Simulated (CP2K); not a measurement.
**C3H2F4 (SMILES F/C=C/C(F)(F)F) at PBE/DZVP-MOLOPT-SR-GTH (core potential)**

Aim: the energy change on altering one bond length of C3H2F4 at PBE/DZVP-MOLOPT-SR-GTH (core potential), from 2 runs. 

Program for the calculation: CP2K 2026.2.

1 further run of the same task is left out (set aside as unsound or not needed).

### Step 1. The structure to begin with

C3H2F4 has 9 atoms, charge 0, and is taken as a singlet. As SMILES, `F/C=C/C(F)(F)F`. The coordinates come from a PBE0-D4/def2-TZVP relaxation.

Bond lengths: F1–C2 1.325 Å, C2–C3 1.319 Å, C3–C4 1.485 Å, C4–F5 1.341 Å, C4–F6 1.341 Å, C4–F7 1.339 Å, C2–H8 1.083 Å, C3–H9 1.082 Å. Some angles: F1–C2–C3 121.5°, C2–C3–C4 121.6°, C3–C4–F5 111.3°, C3–C4–F6 111.3°, C3–C4–F7 112.7°, F5–C4–F6 106.6°, F5–C4–F7 107.3°, F6–C4–F7 107.3°, F1–C2–H8 113.1°, C3–C2–H8 125.3°.

### Step 2. The energy at PBE/DZVP-MOLOPT-SR-GTH (core potential)

The input, job.inp:

```
&GLOBAL
   PROJECT_NAME job
   RUN_TYPE ENERGY
   PRINT_LEVEL MEDIUM
&END
&FORCE_EVAL
   METHOD Quickstep
   &DFT
      BASIS_SET_FILE_NAME BASIS_MOLOPT
      POTENTIAL_FILE_NAME GTH_POTENTIALS
      ! Quickstep
      &QS
         METHOD GPW
         EPS_DEFAULT 1.0E-10
      &END
      &MGRID
         CUTOFF 400
         REL_CUTOFF 50
         NGRIDS 4
      &END
      &POISSON
         PERIODIC NONE
         POISSON_SOLVER MULTIPOLE
      &END
      &SCF
         SCF_GUESS ATOMIC
         EPS_SCF 1.0E-06
         MAX_SCF 30
         &OT
            MINIMIZER DIIS
            PRECONDITIONER FULL_SINGLE_INVERSE
         &END
         &OUTER_SCF
            EPS_SCF 1.0E-06
            MAX_SCF 8
         &END
      &END
      ! exchange and correlation
      &XC
         &XC_FUNCTIONAL PBE
         &END
      &END
      ! extra output
      &PRINT
         &MOMENTS
            PERIODIC F
            REFERENCE COM
            MAX_MOMENT 1
         &END
         &MO_CUBES
            NLUMO 1
            NHOMO -1
            WRITE_CUBE F
         &END
         &HIRSHFELD OFF
         &END
      &END
   &END
   ! atoms, cell and kinds
   &SUBSYS
      &CELL
         ABC 9.7 11.2 10
         PERIODIC NONE
      &END
      &COORD
         UNIT bohr
         F      1.1154864    -3.8906437     2.6818048
         C      1.0441115    -2.1859974     0.8479768
         C     -0.4636632    -0.2055455     0.9668406
         C     -0.5461309     1.7062715    -1.0862713
         F     -2.8710420     1.8902364    -2.0773381
         F      0.0582414     4.0100555    -0.2211169
         F      1.0412391     1.1732365    -2.9825547
         H      2.3250056    -2.6080299    -0.6922445
         H     -1.7032857     0.1104167     2.5628844
      &END
      &TOPOLOGY
         &CENTER_COORDINATES
         &END
      &END
      &KIND F
         BASIS_SET DZVP-MOLOPT-SR-GTH-q7
         POTENTIAL GTH-PBE-q7
      &END
      &KIND C
         BASIS_SET DZVP-MOLOPT-SR-GTH-q4
         POTENTIAL GTH-PBE-q4
      &END
      &KIND H
         BASIS_SET DZVP-MOLOPT-SR-GTH-q1
         POTENTIAL GTH-PBE-q1
      &END
   &END
&END
```

Launch:

```bash
$ OMP_NUM_THREADS=1 cp2k.psmp job.inp > job.out
```

The program printed:

```text
CP2K| version string:                                       CP2K version 2026.2
[...]
 GLOBAL| Method name                                                        CP2K
[...]
 GLOBAL| Run type                                                         ENERGY
[...]
 DFT| Spin restricted Kohn-Sham (RKS) calculation                            RKS
 DFT| Multiplicity                                                             1
[...]
 DFT| Charge                                                                   0
[...]
 FUNCTIONAL| PBE:
 QS| Method:                                                                 GPW
[...]
 QS| Density cutoff [a.u.]:                                                200.0
[...]
 QS| Relative density cutoff [a.u.]:                                        25.0
[...]
                             - Atoms:                                          9
[...]
                             - Spherical basis functions:                    101
[...]
 Number of electrons:                                                         42
[...]
     1 OT DIIS     0.80E-01    1.3     0.13002409      -111.1944147443 -1.11E+02
[...]
    10 OT DIIS     0.80E-01    1.6     0.00000042      -115.2072602517 -2.90E-10
  *** SCF run converged in    10 steps ***
[...]
  Overlap energy of the core charge distribution:               0.00000203711233
  Self energy of the core charge distribution:               -300.07570258748581
  Core Hamiltonian energy:                                     86.18864147519214
  Hartree energy:                                             123.28375324100072
  Exchange-correlation energy:                                -24.60395441753911
  Total energy:                                              -115.20726025171975
[...]
                     Mulliken Population Analysis
 #  Atom  Element  Kind  Atomic population                           Net charge
       1     F        1          7.128096                             -0.128096
       2     C        2          3.859227                              0.140773
       3     C        2          4.060720                             -0.060720
       4     C        2          3.767060                              0.232940
       5     F        1          7.110339                             -0.110339
       6     F        1          7.110463                             -0.110463
       7     F        1          7.114982                             -0.114982
       8     H        3          0.926089                              0.073911
       9     H        3          0.923025                              0.076975
 # Total charge                             42.000000                 -0.000000
[...]
  Dipole moment [Debye]
    X=  0.3146016E+00 Y= -0.9377303E+00 Z=  0.5738482E+00  Total=      1.1435095
[...]
 HOMO - LUMO gap [eV] :    5.582656
 ENERGY| Total FORCE_EVAL ( QS ) energy [hartree]           -115.207260251719745
[...]
```

Wall time 63 s (1 thread of Intel Xeon Platinum 8488C (Sapphire Rapids), shared host); peak memory 0.87 GiB.

### Step 3. The distorted shape

The input, calc.inp:

```
&GLOBAL
  PROJECT calc
  RUN_TYPE ENERGY
  PRINT_LEVEL MEDIUM
&END GLOBAL
&FORCE_EVAL
  METHOD QS
  &DFT
    BASIS_SET_FILE_NAME BASIS_MOLOPT
    POTENTIAL_FILE_NAME GTH_POTENTIALS
    &QS
      METHOD GPW
      EPS_DEFAULT 1.0E-10
    &END QS
    # plane-wave cutoff in Ry
    &MGRID
      CUTOFF 400
      REL_CUTOFF 50
      NGRIDS 4
    &END MGRID
    &POISSON
      PERIODIC NONE
      POISSON_SOLVER MULTIPOLE
    &END POISSON
    # SCF settings
    &SCF
      SCF_GUESS ATOMIC
      EPS_SCF 1.0E-06
      MAX_SCF 50
      &OT
        MINIMIZER DIIS
        PRECONDITIONER FULL_SINGLE_INVERSE
      &END OT
      &OUTER_SCF
        EPS_SCF 1.0E-06
        MAX_SCF 10
      &END OUTER_SCF
    &END SCF
    # exchange and correlation
    &XC
      &XC_FUNCTIONAL PBE
      &END XC_FUNCTIONAL
    &END XC
    # extra output
    &PRINT
      &MOMENTS
        PERIODIC F
        REFERENCE COM
        MAX_MOMENT 1
      &END MOMENTS
      &MO_CUBES
        NLUMO 1
        NHOMO -1
        WRITE_CUBE F
      &END MO_CUBES
      &HIRSHFELD OFF
      &END HIRSHFELD
    &END PRINT
  &END DFT
  # structure
  &SUBSYS
    &CELL
      ABC 10.1 11.2 10
      PERIODIC NONE
    &END CELL
    &COORD
      UNIT bohr
      F      0.4750488    -3.6796312     3.4519041
      C      0.4036738    -1.9749849     1.6180761
      C     -1.1041008     0.0054670     1.7369399
      C     -1.1865685     1.9172840    -0.3161720
      F     -3.5114796     2.1012488    -1.3072388
      F     -0.5821963     4.2210680     0.5489824
      F      0.4008015     1.3842490    -2.2124554
      H      2.3250056    -2.6080299    -0.6922445
      H     -2.3437234     0.3214292     3.3329837
    &END COORD
    &TOPOLOGY
      &CENTER_COORDINATES
      &END CENTER_COORDINATES
    &END TOPOLOGY
    &KIND F
      BASIS_SET DZVP-MOLOPT-SR-GTH-q7
      POTENTIAL GTH-PBE-q7
    &END KIND
    &KIND C
      BASIS_SET DZVP-MOLOPT-SR-GTH-q4
      POTENTIAL GTH-PBE-q4
    &END KIND
    &KIND H
      BASIS_SET DZVP-MOLOPT-SR-GTH-q1
      POTENTIAL GTH-PBE-q1
    &END KIND
  &END SUBSYS
&END FORCE_EVAL
```

Launch:

```bash
$ OMP_NUM_THREADS=1 cp2k.psmp calc.inp > calc.out
```

The program printed (excerpt; [...] marks lines left out):

```text
CP2K| version string:                                       CP2K version 2026.2
[...]
 GLOBAL| Method name                                                        CP2K
[...]
 GLOBAL| Run type                                                         ENERGY
[...]
 DFT| Spin restricted Kohn-Sham (RKS) calculation                            RKS
 DFT| Multiplicity                                                             1
[...]
 DFT| Charge                                                                   0
[...]
 FUNCTIONAL| PBE:
 QS| Method:                                                                 GPW
[...]
 QS| Density cutoff [a.u.]:                                                200.0
[...]
 QS| Relative density cutoff [a.u.]:                                        25.0
[...]
                             - Atoms:                                          9
[...]
                             - Spherical basis functions:                    101
[...]
 Number of electrons:                                                         42
[...]
     1 OT DIIS     0.80E-01    1.6     0.13327980      -111.0557412899 -1.11E+02
[...]
     3 OT DIIS     0.80E-01    2.2     0.00000057      -115.1254928324 -8.50E-10
  *** SCF run converged in     3 steps ***
[...]
  Overlap energy of the core charge distribution:               0.00000166268746
  Self energy of the core charge distribution:               -300.07570258748581
  Core Hamiltonian energy:                                     85.89680613599998
  Hartree energy:                                             123.54034701975539
  Exchange-correlation energy:                                -24.48694506337563
  Total energy:                                              -115.12549283241862
[...]
                     Mulliken Population Analysis
 #  Atom  Element  Kind  Atomic population                           Net charge
       1     F        1          7.127124                             -0.127124
       2     C        2          3.961995                              0.038005
       3     C        2          4.085782                             -0.085782
       4     C        2          3.769705                              0.230295
[...]
  Dipole moment [Debye]
    X=  0.4827513E+00 Y= -0.1090240E+01 Z=  0.4846003E+00  Total=      1.2870542
[...]
 HOMO - LUMO gap [eV] :    5.711937
 ENERGY| Total FORCE_EVAL ( QS ) energy [hartree]           -115.125492832418615
[...]
```

Wall time 99 s (1 thread of Intel Xeon Platinum 8488C (Sapphire Rapids), shared host); peak memory 0.9 GiB.

### Step 4. Summary of results

At PBE/DZVP-MOLOPT-SR-GTH (core potential):

```
                                                         quantity          value
                                        first shape: total energy  -115.20726 Eh
                                       first shape: dipole moment         1.14 D
                                         first shape: HOMO energy       -7.23 eV
                                         first shape: LUMO energy       -1.65 eV
                                       first shape: HOMO–LUMO gap        5.58 eV
                                    distorted shape: total energy  -115.12549 Eh
                                   distorted shape: dipole moment         1.29 D
                                     distorted shape: HOMO energy       -7.15 eV
                                     distorted shape: LUMO energy       -1.43 eV
                                   distorted shape: HOMO–LUMO gap        5.71 eV
energy change with the C2–H8 bond stretched from 1.083 to 1.625 Å       2.225 eV
```

With the C2–H8 bond stretched from 1.083 to 1.625 Å the energy rises by 2.23 eV (215 kJ/mol). The first shape isn't relaxed at this level, so the change isn't measured from a minimum.
